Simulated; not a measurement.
# TaH: from a guess to a relaxed structure, part 2 of 3

Where does this trial cell of TaH go when cell and atoms are let free?

DFT PBE, scalar-relativistic, plane waves, PAW. The steps go on from the part before.

### 3 A loose first relaxation

Contents of input.yaml:

```yaml
crystal:
  lattice:
    - [5.39120329, 0.0, 0.0]
    - [0.0, 5.39120329, 0.0]
    - [0.0, 0.0, 4.13246566]
  atoms:
    - { symbol: Ta, position: [0.35780911, 0.85780911, 0.5] }
    - { symbol: Ta, position: [0.64219089, 0.14219089, 0.5] }
    - { symbol: Ta, position: [0.14219089, 0.35780911, 0.5] }
    - { symbol: Ta, position: [0.85780911, 0.64219089, 0.5] }
    - { symbol: H, position: [0.69748263, 0.19748263, 0.0] }
    - { symbol: H, position: [0.30251737, 0.80251737, 0.0] }
    - { symbol: H, position: [0.80251737, 0.69748263, 0.0] }
    - { symbol: H, position: [0.19748263, 0.30251737, 0.0] }
basis:
  ecutwfc: 420
kpoints:
  mp_grid: { grid: [4, 4, 4] }
hamiltonian:
  xc: pbe
scf:
  occupations: { method: gaussian, width: 0.1 }
  lower_state_search: "off"
output:
  forces: true
  stress: true
  eigenvalues: true
relax:
  adjacent_minimum: "off"
  f_tol: 0.04
  max_steps: 70
  cell: { stress_tol: 0.4 }
```

Command:

```console
$ dft run input.yaml --threads 1 --pin off --max-ram 2560MiB --backend cpu --events-out ev --progress --plain --runs-dir out
```

Log:

```text
Warning: RAYON_NUM_THREADS=1 ignored (pool sized by the plan → 1); use --threads N
Engine: dft, x86_64-unknown-linux-gnu
Pseudopotentials: kind: paw
Pseudopotential: Ta, paw, valence charge 13, recommended cutoff 420 eV (normal), Ta.paw
Pseudopotential: H, paw, valence charge 1, recommended cutoff 420 eV (normal), H.paw
Functional definition: PBE
  parameter kappa = 0.804
  parameter beta = 0.06672455060314922
  exchange = pbe_x(kappa = kappa, mu = beta*pi^2/3)
  correlation = pbe_c(beta = beta)
Crystal: 8 atoms, lattice volume = 120.110 Å³
Basis set: ecut = 420 eV, 2361 PW (Γ), exchange–correlation on 80×80×60 points (8 copies of the dense FFT grid, shifted against one another)
Bands: 36, of which v1, the nominal top of the filled ones, is band 28 counted from 1 (27 counted from 0)
Symmetry: 16 space group operations
Space group: P4/mbm (ITA 127), of the structure as read, at distance tolerance 4.9e-5 Å
k-points: 18 of 64
Non-local potential: Ta, projectors of the file, l = 0: 3, l = 1: 2, l = 2: 2, l = 3: 1
Non-local potential: H, projectors of the file, l = 0: 2, l = 1: 1
PAW form: soft (Blöchl's): semilocal exchange-correlation on the pseudo side does not see the compensation charge
PAW one-centre angular grid: Ta, 590 points (default); XC on 64 Gauss nodes
PAW one-centre angular grid: H, 110 points (default); XC on 64 Gauss nodes
Initial density: superposition of atomic densities (neutral atoms: chi_scale 0, normalization atom), corrected by the library's trained network
Initial wavefunctions: pseudopotential atomic-orbital guess
Functional: x = pbe(κ = 0.804, μ = 0.2195149727645171), c = pbe(β = 0.06672455060314922)
SCF iter   1: F=—  HF=-39782.548258 eV  |F-HF|=—  |Δ(HF+E_count)|=         —  Δρ=1.53e-2  dr2=3.27e-1  ethr=1.77e-3  ⟨swp⟩=5.3  Hψ=2631  notcnv=0
preconditioner: auto → Kerker (q_TF=auto, 2.402 Å⁻¹)  [metal: Δε(μ)=0.112 eV  Ē_g=4.343 eV  σ=0.100 eV  W_gap=0.47  n_scr=30 (ndim 8)  ℏωp=16.6 eV  f_vac=0.004  D(μ)=4.65/eV (n_scr^D=38)]
SCF iter   2: F=—  HF=-39782.482523 eV  |F-HF|=—  |Δ(HF+E_count)|=   6.57e-2  Δρ=8.61e-3  dr2=1.14e-1  ethr=5.84e-4  ⟨swp⟩=1.0  Hψ=792  notcnv=0
SCF iter   3: F=—  HF=-39782.450647 eV  |F-HF|=—  |Δ(HF+E_count)|=   3.19e-2  Δρ=1.46e-3  dr2=4.51e-3  ethr=2.04e-4  ⟨swp⟩=2.0  Hψ=817  notcnv=0
SCF iter   4: F=—  HF=-39782.449552 eV  |F-HF|=—  |Δ(HF+E_count)|=   1.10e-3  Δρ=3.03e-4  dr2=1.77e-4  ethr=8.06e-6  ⟨swp⟩=2.1  Hψ=802  notcnv=0
SCF iter   5: F=—  HF=-39782.449550 eV  |F-HF|=—  |Δ(HF+E_count)|=   2.06e-6  Δρ=9.59e-5  dr2=1.96e-5  ethr=3.16e-7  ⟨swp⟩=2.0  Hψ=817  notcnv=0
SCF iter   6: F=—  HF=-39782.449557 eV  |F-HF|=—  |Δ(HF+E_count)|=   7.71e-6  Δρ=2.13e-5  dr2=6.44e-7  ethr=3.50e-8  ⟨swp⟩=2.0  Hψ=839  notcnv=0  defer=15
SCF iter   7: F=-39782.449557 eV  HF=-39782.449557 eV  |F-HF|=6.73e-9  |Δ(HF+E_count)|=   2.57e-7  Δρ=4.62e-6  dr2=2.89e-8  ethr=1.79e-10  ⟨swp⟩=9.6  Hψ=2760  notcnv=0
SCF 1 converged in 7 iterations: F = -39782.449557 eV  dr2 = 2.89e-8
relax step   1: F+E_penalty+E_count = -39782.44955748 eV  Δ(F+E_penalty+E_count) = +0.000e0 eV  max|allowed force component| = 4.636e0 eV/Å  Δτ_max = 0.0000 Å  P = +1.487 GPa  Ω = 120.110 Å³  (7 SCF iters, dr2 threshold 1.00e-7 eV, accepted)
Crystal: 8 atoms, lattice volume = 115.035 Å³
Basis set: ecut = 420 eV, 2241 PW (Γ), exchange–correlation on 80×80×60 points (8 copies of the dense FFT grid, shifted against one another)
Initial density: handed on by an earlier stage of this run
Initial wavefunctions: those handed on with the density
iter 1 solved again at ethr=7.81e-4 eV; its pass at ethr=3.10e-3 eV (dr2=4.38e-1 eV) is discarded
SCF iter   1: F=—  HF=-39785.336392 eV  |F-HF|=—  |Δ(HF+E_count)|=         —  Δρ=2.06e-2  dr2=4.36e-1  ethr=7.81e-4  ⟨swp⟩=1.0  Hψ=3810  notcnv=0
preconditioner: auto → Kerker (q_TF=auto, 2.420 Å⁻¹)  [metal: Δε(μ)=0.080 eV  Ē_g=4.367 eV  σ=0.100 eV  W_gap=0.38  n_scr=30 (ndim 8)  ℏωp=17.0 eV  f_vac=0.000  D(μ)=4.72/eV (n_scr^D=38)]
SCF iter   2: F=—  HF=-39785.249003 eV  |F-HF|=—  |Δ(HF+E_count)|=   8.74e-2  Δρ=1.10e-2  dr2=1.30e-1  ethr=7.79e-4  ⟨swp⟩=1.0  Hψ=648  notcnv=0
SCF iter   3: F=—  HF=-39785.213821 eV  |F-HF|=—  |Δ(HF+E_count)|=   3.52e-2  Δρ=1.27e-3  dr2=1.84e-3  ethr=2.31e-4  ⟨swp⟩=2.1  Hψ=967  notcnv=0  defer=1
SCF iter   4: F=—  HF=-39785.213797 eV  |F-HF|=—  |Δ(HF+E_count)|=   2.33e-5  Δρ=2.77e-4  dr2=1.27e-4  ethr=3.28e-6  ⟨swp⟩=2.3  Hψ=1109  notcnv=0  defer=1
SCF iter   5: F=—  HF=-39785.213797 eV  |F-HF|=—  |Δ(HF+E_count)|=   4.93e-8  Δρ=8.16e-5  dr2=1.40e-5  ethr=2.27e-7  ⟨swp⟩=2.5  Hψ=889  notcnv=0  defer=1
SCF iter   6: F=-39785.213799 eV  HF=-39785.213799 eV  |F-HF|=1.96e-7  |Δ(HF+E_count)|=   1.12e-6  Δρ=2.35e-5  dr2=6.18e-7  ethr=1.43e-9  ⟨swp⟩=7.7  Hψ=3135  notcnv=0
the search or the solves at the SCF's close seem to have found levels that the self-consistency loop had missed (the run counts 1). By its estimate they hold under 1e-12 electrons; where the run keeps them, the occupations were computed again with them
SCF 2 converged in 6 iterations: F = -39785.213799 eV  dr2 = 6.18e-7
relax step   2: F+E_penalty+E_count = -39785.21379871 eV  Δ(F+E_penalty+E_count) = -2.764e0 eV  max|allowed force component| = 1.360e0 eV/Å  Δτ_max = 0.1250 Å  P = -2.192 GPa  Ω = 115.035 Å³  energy of the carried Pulay correction = +3.198e-3 eV  (6 SCF iters, dr2 threshold 8.00e-7 eV, accepted)
Crystal: 8 atoms, lattice volume = 110.439 Å³
Basis set: ecut = 420 eV, 2153 PW (Γ), exchange–correlation on 80×80×60 points (8 copies of the dense FFT grid, shifted against one another)
iter 1 solved again at ethr=1.58e-4 eV; its pass at ethr=3.10e-3 eV (dr2=8.86e-2 eV) is discarded
SCF iter   1: F=—  HF=-39785.920090 eV  |F-HF|=—  |Δ(HF+E_count)|=         —  Δρ=1.08e-2  dr2=8.87e-2  ethr=1.58e-4  ⟨swp⟩=1.1  Hψ=3772  notcnv=0
preconditioner: auto → Kerker (q_TF=auto, 2.436 Å⁻¹)  [metal: Δε(μ)=0.009 eV  Ē_g=4.457 eV  σ=0.100 eV  W_gap=0.05  n_scr=30 (ndim 8)  ℏωp=17.3 eV  f_vac=0.000  D(μ)=6.82/eV (n_scr^D=66)]
SCF iter   2: F=—  HF=-39785.902924 eV  |F-HF|=—  |Δ(HF+E_count)|=   1.72e-2  Δρ=5.92e-3  dr2=2.75e-2  ethr=1.58e-4  ⟨swp⟩=1.1  Hψ=650  notcnv=0
SCF iter   3: F=—  HF=-39785.895269 eV  |F-HF|=—  |Δ(HF+E_count)|=   7.66e-3  Δρ=5.52e-4  dr2=2.57e-4  ethr=4.90e-5  ⟨swp⟩=2.0  Hψ=803  notcnv=0
SCF iter   4: F=—  HF=-39785.895327 eV  |F-HF|=—  |Δ(HF+E_count)|=   5.79e-5  Δρ=1.34e-4  dr2=1.95e-5  ethr=4.59e-7  ⟨swp⟩=2.0  Hψ=871  notcnv=0
SCF iter   5: F=—  HF=-39785.895330 eV  |F-HF|=—  |Δ(HF+E_count)|=   3.20e-6  Δρ=3.34e-5  dr2=2.40e-6  ethr=3.49e-8  ⟨swp⟩=2.0  Hψ=804  notcnv=0
SCF iter   6: F=-39785.895330 eV  HF=-39785.895330 eV  |F-HF|=4.02e-8  |Δ(HF+E_count)|=   3.37e-7  Δρ=1.08e-5  dr2=1.78e-7  ethr=1.43e-9  ⟨swp⟩=5.7  Hψ=2453  notcnv=0
SCF 3 converged in 6 iterations: F = -39785.895330 eV  dr2 = 1.78e-7
relax step   3: F+E_penalty+E_count = -39785.89533048 eV  Δ(F+E_penalty+E_count) = -6.815e-1 eV  max|allowed force component| = 8.066e-1 eV/Å  Δτ_max = 0.0412 Å  P = +0.638 GPa  Ω = 110.439 Å³  energy of the carried Pulay correction = +6.217e-3 eV  (6 SCF iters, dr2 threshold 8.00e-7 eV, accepted)
Crystal: 8 atoms, lattice volume = 108.659 Å³
Basis set: ecut = 420 eV, 2105 PW (Γ), exchange–correlation on 80×80×60 points (8 copies of the dense FFT grid, shifted against one another)
iter 1 solved again at ethr=1.05e-3 eV; its pass at ethr=3.10e-3 eV (dr2=5.87e-1 eV) is discarded
SCF iter   1: F=—  HF=-39786.421469 eV  |F-HF|=—  |Δ(HF+E_count)|=         —  Δρ=2.83e-2  dr2=5.86e-1  ethr=1.05e-3  ⟨swp⟩=1.0  Hψ=3568  notcnv=0
preconditioner: auto → Kerker (q_TF=auto, 2.443 Å⁻¹)  [metal: Δε(μ)=0.027 eV  Ē_g=4.478 eV  σ=0.100 eV  W_gap=0.15  n_scr=30 (ndim 8)  ℏωp=17.5 eV  f_vac=0.000  D(μ)=6.53/eV (n_scr^D=66)]
SCF iter   2: F=—  HF=-39786.327839 eV  |F-HF|=—  |Δ(HF+E_count)|=   9.36e-2  Δρ=1.62e-2  dr2=2.01e-1  ethr=1.05e-3  ⟨swp⟩=1.2  Hψ=651  notcnv=0
SCF iter   3: F=—  HF=-39786.286988 eV  |F-HF|=—  |Δ(HF+E_count)|=   4.09e-2  Δρ=1.67e-3  dr2=2.17e-3  ethr=3.59e-4  ⟨swp⟩=3.0  Hψ=1181  notcnv=0
SCF iter   4: F=—  HF=-39786.287139 eV  |F-HF|=—  |Δ(HF+E_count)|=   1.50e-4  Δρ=2.97e-4  dr2=1.48e-4  ethr=3.88e-6  ⟨swp⟩=2.8  Hψ=1199  notcnv=0
SCF iter   5: F=—  HF=-39786.287153 eV  |F-HF|=—  |Δ(HF+E_count)|=   1.41e-5  Δρ=1.02e-4  dr2=1.45e-5  ethr=2.65e-7  ⟨swp⟩=2.0  Hψ=788  notcnv=0
SCF iter   6: F=-39786.287157 eV  HF=-39786.287157 eV  |F-HF|=2.99e-7  |Δ(HF+E_count)|=   4.48e-6  Δρ=2.21e-5  dr2=6.03e-7  ethr=1.43e-9  ⟨swp⟩=4.8  Hψ=2890  notcnv=0
SCF 4 converged in 6 iterations: F = -39786.287157 eV  dr2 = 6.03e-7
relax step   4: F+E_penalty+E_count = -39786.28715745 eV  Δ(F+E_penalty+E_count) = -3.918e-1 eV  max|allowed force component| = 1.022e-1 eV/Å  Δτ_max = 0.2000 Å  P = -0.151 GPa  Ω = 108.659 Å³  energy of the carried Pulay correction = +7.418e-3 eV  (6 SCF iters, dr2 threshold 8.00e-7 eV, accepted)
Crystal: 8 atoms, lattice volume = 107.002 Å³
Basis set: ecut = 420 eV, 2061 PW (Γ), exchange–correlation on 80×80×60 points (8 copies of the dense FFT grid, shifted against one another)
iter 1 solved again at ethr=1.99e-4 eV; its pass at ethr=3.10e-3 eV (dr2=1.12e-1 eV) is discarded
SCF iter   1: F=—  HF=-39786.286335 eV  |F-HF|=—  |Δ(HF+E_count)|=         —  Δρ=1.29e-2  dr2=1.08e-1  ethr=1.99e-4  ⟨swp⟩=1.1  Hψ=3265  notcnv=0
preconditioner: auto → Kerker (q_TF=auto, 2.449 Å⁻¹)  [metal: Δε(μ)=0.088 eV  Ē_g=4.573 eV  σ=0.100 eV  W_gap=0.45  n_scr=30 (ndim 8)  ℏωp=17.6 eV  f_vac=0.000  D(μ)=3.47/eV (n_scr^D=30)]
SCF iter   2: F=—  HF=-39786.269640 eV  |F-HF|=—  |Δ(HF+E_count)|=   1.67e-2  Δρ=7.50e-3  dr2=3.85e-2  ethr=1.92e-4  ⟨swp⟩=1.0  Hψ=648  notcnv=0
SCF iter   3: F=—  HF=-39786.261999 eV  |F-HF|=—  |Δ(HF+E_count)|=   7.64e-3  Δρ=7.21e-4  dr2=4.74e-4  ethr=6.87e-5  ⟨swp⟩=2.3  Hψ=1073  notcnv=0
SCF iter   4: F=—  HF=-39786.262016 eV  |F-HF|=—  |Δ(HF+E_count)|=   1.71e-5  Δρ=1.57e-4  dr2=4.31e-5  ethr=8.46e-7  ⟨swp⟩=2.6  Hψ=1114  notcnv=0
SCF iter   5: F=—  HF=-39786.262019 eV  |F-HF|=—  |Δ(HF+E_count)|=   2.69e-6  Δρ=4.78e-5  dr2=3.50e-6  ethr=7.69e-8  ⟨swp⟩=2.1  Hψ=771  notcnv=0
SCF iter   6: F=-39786.262020 eV  HF=-39786.262020 eV  |F-HF|=6.35e-8  |Δ(HF+E_count)|=   8.46e-7  Δρ=9.15e-6  dr2=6.92e-8  ethr=1.17e-9  ⟨swp⟩=7.3  Hψ=2653  notcnv=0
SCF 5 converged in 6 iterations: F = -39786.262020 eV  dr2 = 6.92e-8
relax step   5: F+E_penalty+E_count = -39786.26201997 eV  Δ(F+E_penalty+E_count) = +2.514e-2 eV  max|allowed force component| = 1.905e-1 eV/Å  Δτ_max = 0.0953 Å  P = +1.564 GPa  Ω = 107.002 Å³  energy of the carried Pulay correction = +8.554e-3 eV  (6 SCF iters, dr2 threshold 6.52e-7 eV, rejected (line search))
Crystal: 8 atoms, lattice volume = 108.513 Å³
Basis set: ecut = 420 eV, 2081 PW (Γ), exchange–correlation on 80×80×60 points (8 copies of the dense FFT grid, shifted against one another)
iter 1 solved again at ethr=7.84e-5 eV; its pass at ethr=3.10e-3 eV (dr2=4.39e-2 eV) is discarded
SCF iter   1: F=—  HF=-39786.310994 eV  |F-HF|=—  |Δ(HF+E_count)|=         —  Δρ=8.30e-3  dr2=4.44e-2  ethr=7.84e-5  ⟨swp⟩=1.0  Hψ=3153  notcnv=0
preconditioner: auto → Kerker (q_TF=auto, 2.443 Å⁻¹)  [metal: Δε(μ)=0.010 eV  Ē_g=4.508 eV  σ=0.100 eV  W_gap=0.06  n_scr=30 (ndim 8)  ℏωp=17.5 eV  f_vac=0.000  D(μ)=6.01/eV (n_scr^D=62)]
SCF iter   2: F=—  HF=-39786.304697 eV  |F-HF|=—  |Δ(HF+E_count)|=   6.30e-3  Δρ=4.80e-3  dr2=1.54e-2  ethr=7.84e-5  ⟨swp⟩=1.0  Hψ=648  notcnv=0
SCF iter   3: F=—  HF=-39786.302072 eV  |F-HF|=—  |Δ(HF+E_count)|=   2.63e-3  Δρ=4.69e-4  dr2=1.61e-4  ethr=2.75e-5  ⟨swp⟩=2.3  Hψ=1076  notcnv=0
SCF iter   4: F=—  HF=-39786.302103 eV  |F-HF|=—  |Δ(HF+E_count)|=   3.10e-5  Δρ=8.43e-5  dr2=9.64e-6  ethr=2.87e-7  ⟨swp⟩=2.7  Hψ=1093  notcnv=0
SCF iter   5: F=—  HF=-39786.302091 eV  |F-HF|=—  |Δ(HF+E_count)|=   1.17e-5  Δρ=2.55e-5  dr2=1.21e-6  ethr=1.72e-8  ⟨swp⟩=2.1  Hψ=766  notcnv=0
SCF iter   6: F=—  HF=-39786.302090 eV  |F-HF|=—  |Δ(HF+E_count)|=   4.48e-7  Δρ=6.24e-6  dr2=4.58e-8  ethr=2.15e-9  ⟨swp⟩=2.0  Hψ=854  notcnv=0
SCF iter   7: F=-39786.302090 eV  HF=-39786.302090 eV  |F-HF|=9.02e-10  |Δ(HF+E_count)|=   1.87e-8  Δρ=1.15e-6  dr2=1.24e-9  ethr=9.14e-12  ⟨swp⟩=5.9  Hψ=2366  notcnv=0
SCF 6 converged in 7 iterations: F = -39786.302090 eV  dr2 = 1.24e-9
relax step   6: F+E_penalty+E_count = -39786.30209042 eV  Δ(F+E_penalty+E_count) = -1.493e-2 eV  max|allowed force component| = 1.069e-2 eV/Å  Δτ_max = 0.0338 Å  P = -0.089 GPa  Ω = 108.513 Å³  energy of the carried Pulay correction = +7.518e-3 eV  (7 SCF iters, accepted)
Basis set: ecut = 420 eV, 2081 PW (Γ), exchange–correlation on 80×80×50 points (8 copies of the dense FFT grid, shifted against one another)
Initial wavefunctions: pseudopotential atomic-orbital guess (no wavefunctions were taken with the density)
iter 1 solved again at ethr=1.72e-8 eV; its pass at ethr=3.10e-3 eV (dr2=9.61e-6 eV) is discarded
SCF iter   1: F=—  HF=-39786.297857 eV  |F-HF|=—  |Δ(HF+E_count)|=         —  Δρ=2.55e-4  dr2=5.60e-6  ethr=1.72e-8  ⟨swp⟩=3.4  Hψ=4512  notcnv=0
preconditioner: auto → Kerker (q_TF=auto, 2.443 Å⁻¹)  [metal: Δε(μ)=0.019 eV  Ē_g=4.496 eV  σ=0.100 eV  W_gap=0.11  n_scr=30 (ndim 8)  ℏωp=17.5 eV  f_vac=0.000  D(μ)=5.94/eV (n_scr^D=62)]
SCF iter   2: F=—  HF=-39786.297862 eV  |F-HF|=—  |Δ(HF+E_count)|=   5.21e-6  Δρ=1.35e-4  dr2=1.62e-6  ethr=9.99e-9  ⟨swp⟩=2.0  Hψ=757  notcnv=0
SCF iter   3: F=—  HF=-39786.297895 eV  |F-HF|=—  |Δ(HF+E_count)|=   3.30e-5  Δρ=3.29e-6  dr2=2.39e-9  ethr=2.90e-9  ⟨swp⟩=2.3  Hψ=943  notcnv=0
iter 4 did not close the SCF: its close was put off for the readings that it lacked (scf_convergence_deferred on its scf_iter line)
SCF iter   4: F=-39786.297895 eV  HF=-39786.297895 eV  |F-HF|=1.89e-9  |Δ(HF+E_count)|=   2.24e-8  Δρ=1.25e-6  dr2=4.82e-10  ethr=4.27e-12  ⟨swp⟩=2.0  Hψ=1030  notcnv=0
iter 5 did not close the SCF: its close was put off for the readings that it lacked (scf_convergence_deferred on its scf_iter line)
SCF iter   5: F=-39786.297895 eV  HF=-39786.297895 eV  |F-HF|=4.37e-11  |Δ(HF+E_count)|=   2.05e-9  Δρ=7.57e-8  dr2=8.12e-12  ethr=1.00e-12  ⟨swp⟩=2.2  Hψ=879  notcnv=0
SCF iter   6: F=-39786.297895 eV  HF=-39786.297895 eV  |F-HF|=0.00e0  |Δ(HF+E_count)|=  2.91e-11  Δρ=2.83e-8  dr2=1.53e-12  ethr=1.00e-12  ⟨swp⟩=1.2  Hψ=1383  notcnv=0
SCF 7 converged in 6 iterations: F = -39786.297895 eV  dr2 = 1.53e-12
relax step   7: F+E_penalty+E_count = -39786.29789530 eV  Δ(F+E_penalty+E_count) = +4.195e-3 eV  max|allowed force component| = 1.065e-2 eV/Å  Δτ_max = 0.0000 Å  P = -0.125 GPa  Ω = 108.513 Å³  stress off target by 3.21e-1 GPa  SCF on the basis re-selected at this cell (its energy is not comparable with the rows above)  (6 SCF iters)
basis re-selected at this cell: Δ(F+E_penalty+E_count) = +4.195e-3 eV, ΔP = -0.036 GPa vs the last step (what re-selecting the basis moved, of the pressure what is left beyond the Pulay correction that the steps carried, after the strain that the cell walked since its last selection, with what the two solves' SCF thresholds leave and, on support functions, any second-order correction that the steps lacked; it is no measure of the basis error at this ecutwfc). The dense FFT grid was sized anew with the basis: this SCF ran on 40×40×25 points, the steps before it on 40×40×30, so part of this shift can come from that change (see relax.cell in the input reference). This SCF's stress stands 3.21e-1 GPa from its target on what of the cell is left free (relax.cell.stress_tol is 4.00e-1 GPa) and its largest allowed force component is 1.06e-2 eV/Å (relax.f_tol is 4.00e-2 eV/Å): within both
SCF converged after 6 iterations
Free energy (F): -39786.297895 eV
Harris-Foulkes:  -39786.297895 eV  (|F-HF|=0.00e0)
Internal energy: -39786.268190 eV  (E = F + TS)
E sigma→0 (E₀):  -39786.283043 eV
Entropy (-TS):   -0.029706 eV (-3.713 meV/atom)
Fermi energy:    11.934710 eV
--- Per-component energies (eV) ---
  E_band       = -756.576433
  E_kinetic    = 1512.662084
  E_local      = -3445.403628  (includes V_loc(G=0)·N_el)
  E_nonlocal   = 67.440850
  E_hartree    = 1208.824124
  E_xc         = -904.526589
  E_vxc        = -855.697403  (∫ρ·V_xc dr)
  E_paw        = -33588.050180  (= ΣΔE_a)
  E_vpaw       = -453.221999  (= ΣTr[D̂ρ^β])
  E_aug_tail   = -0.004619  (compensation charges beyond the density's cutoff)
  E_ewald      = -4637.210231
  E_smearing   = -0.029706  (= −TS)
  E_closure    = 0.000000  (closes the sum)
  Σ components = -39786.297895   (vs F -39786.297895, Δ=0.00e0)
--- Forces (eV/Å), atoms counted from 1 ---
  atom   1  Ta    -0.01064963    -0.01064963     0.00000000
  atom   2  Ta     0.01064963     0.01064963     0.00000000
  atom   3  Ta     0.01064963    -0.01064963     0.00000000
  atom   4  Ta    -0.01064963     0.01064963     0.00000000
  atom   5  H      0.00022097     0.00022097     0.00000000
  atom   6  H     -0.00022097    -0.00022097     0.00000000
  atom   7  H     -0.00022097     0.00022097     0.00000000
  atom   8  H      0.00022097    -0.00022097     0.00000000
  max |Σ_I F_I| component: 7.66e-17 eV/Å
--- Stress (GPa, compression-positive) ---
       -0.321285      -0.000000       0.000000
       -0.000000      -0.321285       0.000000
        0.000000       0.000000       0.266160
  P = ⅓ Tr σ = -0.1255 GPa (-1.255 kbar)
--- Band table (eV; the first three rows and the last of 18) ---
  k-point 0: bands = ["-55.7176", "-55.6296", "-55.6296", "-55.5717", "-22.7176", "-22.6668", "-22.5157", "-22.5157", "-22.4055", "-22.2667", "-22.2667", "-22.1840", "-21.6782", "-21.6374", "-21.5708", "-21.5708", "3.6457", "6.0480", "6.0480", "7.2255", "7.6696", "9.3175", "9.9144", "9.9144", "11.1251", "11.1948", "11.6278", "11.9942", "12.5147", "12.5147", "12.5556", "13.7767", "13.7767", "14.6165", "15.3787", "16.3224"]
  k-point 1: bands = ["-55.7167", "-55.6286", "-55.6286", "-55.5708", "-22.7137", "-22.6633", "-22.5126", "-22.5126", "-22.4570", "-22.3125", "-22.3125", "-22.2270", "-21.6763", "-21.6359", "-21.5692", "-21.5692", "4.6998", "7.2145", "7.2145", "7.6855", "8.5356", "9.4681", "9.7835", "10.0020", "10.0020", "10.2239", "11.2469", "11.7098", "11.7098", "13.3286", "14.0467", "14.0467", "14.0705", "14.7119", "14.7505", "15.6838"]
  k-point 2: bands = ["-55.7157", "-55.6277", "-55.6277", "-55.5699", "-22.7098", "-22.6599", "-22.5095", "-22.5095", "-22.5079", "-22.3579", "-22.3579", "-22.2696", "-21.6743", "-21.6344", "-21.5676", "-21.5676", "6.7931", "6.9189", "8.9969", "8.9969", "9.0812", "9.5885", "9.6303", "9.9279", "9.9279", "10.8957", "11.3004", "11.6075", "11.6075", "13.6125", "13.8800", "14.1458", "14.1458", "14.2280", "14.5791", "14.7325"]
  k-point 17: bands = ["-55.6426", "-55.6426", "-55.6283", "-55.6283", "-22.3874", "-22.3874", "-22.3610", "-22.3610", "-22.3374", "-22.3374", "-22.2059", "-22.2059", "-22.1362", "-22.1362", "-21.7873", "-21.7873", "8.0445", "8.0445", "8.1297", "8.1297", "9.7826", "9.7826", "9.7904", "9.7904", "11.6636", "11.6636", "12.3445", "12.3445", "12.7486", "12.7486", "12.9111", "12.9111", "13.6988", "13.6988", "14.0499", "14.0499"]
--- Relaxed structure (6 steps of the walk, 5 accepted, 1 SCFs on fresh bases) ---
  F+E_penalty+E_count = -39786.29789530 eV   max|allowed force component| = 1.065e-2 eV/Å   (the final SCF, on the basis selected at the relaxed cell)
  cell:  # Å, volume = 108.5126 Å³
    - [5.4127758334471725, 3.6827368377318283e-34, 0.0]
    - [5.7871578878643005e-34, 5.4127758334471725, 0.0]
    - [0.0, 0.0, 3.70373669025699]
  atoms:
    - { symbol: Ta, position: [0.3053405967397388, 0.8053405967397389, 0.49999999999999994] }
    - { symbol: Ta, position: [0.6946594032602611, 0.19465940326026113, 0.49999999999999994] }
    - { symbol: Ta, position: [0.19465940326026113, 0.3053405967397388, 0.49999999999999994] }
    - { symbol: Ta, position: [0.8053405967397389, 0.6946594032602611, 0.49999999999999994] }
    - { symbol: H, position: [0.7158154590504561, 0.21581545905045607, 0.0] }
    - { symbol: H, position: [0.2841845409495439, 0.7841845409495438, 0.0] }
    - { symbol: H, position: [0.7841845409495438, 0.7158154590504561, 0.0] }
    - { symbol: H, position: [0.21581545905045607, 0.2841845409495439, 0.0] }
```

Run time: 27 s. Hardware: 1 thread of Intel Xeon at 2.60GHz (Ice Lake), shared host; peak memory 0.46 GiB.

Step by step:

| step | E - E(step 1) (eV/cell) | largest force component (eV/Å) | pressure (GPa) | volume (Å³) |
| --- | --- | --- | --- | --- |
| 1 | 0.0000 | 4.6358 | 1.49 | 120.11 |
| 2 | -2.7642 | 1.3599 | -2.19 | 115.04 |
| 3 | -3.4458 | 0.8066 | 0.64 | 110.44 |
| 4 | -3.8376 | 0.1022 | -0.15 | 108.66 |
| 5 | -3.8125 | 0.1905 | 1.56 | 107.00 |
| 6 | -3.8525 | 0.0107 | -0.09 | 108.51 |
| 7 | -3.8483 | 0.0106 | -0.13 | 108.51 |

Step 1 is the start. Step 7 repeats the geometry before it on a plane-wave basis chosen anew for that cell, so its energy need not be comparable with the rows above. Step 5 was tried and not accepted.

|  | before | after | change |
| --- | --- | --- | --- |
| a (Å) | 5.391 | 5.413 | +0.4 % |
| b (Å) | 5.391 | 5.413 | +0.4 % |
| c (Å) | 4.132 | 3.704 | -10.4 % |
| volume (Å³/atom) | 15.01 | 13.56 | -9.7 % |
| shortest distance (Å) | 2.109 | 1.859 | -11.8 % |
| space group (0.01 Å) | P4/mbm | P4/mbm | same |

Forces and stress were held to the start's 16 operations: a distortion of lower symmetry was not tested.

(Part 2 of 3 ends here.)
